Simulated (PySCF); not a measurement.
# SVWN5/STO-6G run of SnCl2 (SMILES [Cl][Sn][Cl])

What is the vertical singlet–triplet gap of SnCl2 at SVWN5/STO-6G? Input form: a Python script.

Program for the calculation: PySCF 2.14.0.

16 further runs of the same task are left out: 6 that didn't finish, 10 set aside as unsound or not needed.

## Step 1: The molecule

SnCl2: 3 atoms, total charge 0, spin state singlet. As SMILES, `[Cl][Sn][Cl]`. The shape comes from GFN2-xTB, which is rough for such elements, and wasn't checked as a minimum.

Bond lengths: Sn1–Cl2 2.378 Å, Sn1–Cl3 2.377 Å. Angles: Cl2–Sn1–Cl3 99.5°.

## Step 2: The energy at SVWN5/STO-6G

Contents of calc.py:

```python
# SnCl2
from pyscf import gto, dft

mol = gto.M(
    atom='''
Sn     0.009279    -0.013530    -1.934588
Cl     3.425318    -0.035943     0.984585
Cl    -3.434596     0.049473     0.950003
''',
    max_memory=1860,
    verbose=3,
    charge=0,
    basis='sto-6g',
    unit='bohr',
)

mf = dft.RKS(mol, xc='svwn')
mf.grids.level = 5
mf.conv_tol = 1e-10
mf.kernel()
if not mf.converged:
    mf = mf.newton().run(mf.mo_coeff, mf.mo_occ)

etot = mf.e_tot
print(f'total energy: {etot:.8f} hartree')
```

Run with:

```console
$ OMP_NUM_THREADS=1 python calc.py
```

Output:

```text
converged SCF energy = -6904.90390052383
total energy: -6904.90390052 hartree
```

Wall time 5.4 s (1 thread of Intel Xeon Platinum 8488C (Sapphire Rapids), shared host); peak memory 0.17 GiB.

## Step 3: The triplet, same level

Contents of calc.py:

```python
from pyscf import gto, dft

system = gto.Mole()
system.atom = [
    ('Sn', (0.004910, -0.007160, -1.023740)),
    ('Cl', (1.812600, -0.019020, 0.521020)),
    ('Cl', (-1.817510, 0.026180, 0.502720)),
]
system.max_memory = 1860
system.spin = 2
system.basis = 'sto-6g'
system.charge = 0
system.verbose = 3
system.build()

mf = dft.UKS(system, xc='svwn')
mf.conv_tol = 1e-10
mf.grids.level = 5
mf.kernel()
if not mf.converged:
    mf = mf.newton().run(mf.mo_coeff, mf.mo_occ)

e_final = mf.e_tot
print('E = %.10f Eh' % e_final)
```

Run with:

```console
$ OMP_NUM_THREADS=1 python calc.py
```

Output:

```text
WARN: HOMO -0.449645642439177 >= LUMO -0.548710311289051

WARN: HOMO -0.028912219489267 >= LUMO -0.104993582242272

WARN: HOMO -0.0733530713032528 >= LUMO -0.136844070565413

WARN: HOMO -0.0683885541747575 >= LUMO -0.132222405961444

WARN: HOMO -0.0685472941717385 >= LUMO -0.132574101243109

WARN: HOMO -0.0686422948915286 >= LUMO -0.132439323299779

WARN: HOMO -0.0686498147676952 >= LUMO -0.132433141829106

WARN: HOMO -0.0686517707538971 >= LUMO -0.132432638701764

WARN: HOMO -0.0686531816081318 >= LUMO -0.13243317063758

WARN: HOMO -0.0686530013770098 >= LUMO -0.132433048845646

converged SCF energy = -6904.83015306465  <S^2> = 2.0019023  2S+1 = 3.0012679
E = -6904.8301530646 Eh
```

It took 6.6 s on 1 thread of Intel Xeon Platinum 8488C (Sapphire Rapids), shared host; peak memory 0.2 GiB.

## Step 4: What came out

Level: SVWN5/STO-6G.

| quantity | value |
| --- | --- |
| singlet: total energy | -6904.90390 Eh |
| singlet: dipole moment | 2.47 D |
| singlet: HOMO energy | -3.93 eV |
| singlet: LUMO energy | -1.66 eV |
| singlet: HOMO–LUMO gap | 2.27 eV |
| triplet: total energy | -6904.83015 Eh |
| triplet: dipole moment | 3.80 D |
| triplet: HOMO energy (highest over α and β) | -1.87 eV |
| triplet: ⟨S²⟩ | 2.002 |
| vertical energy of the triplet above the singlet | 2.007 eV |

In words: At this shape the triplet lies 2.01 eV (194 kJ/mol) above the singlet. In a minimal basis such a difference can be off by several eV, whatever the method. Relativity is left out (singlet) although the molecule holds a heavy atom. Relativity is left out (triplet) although the molecule holds a heavy atom.
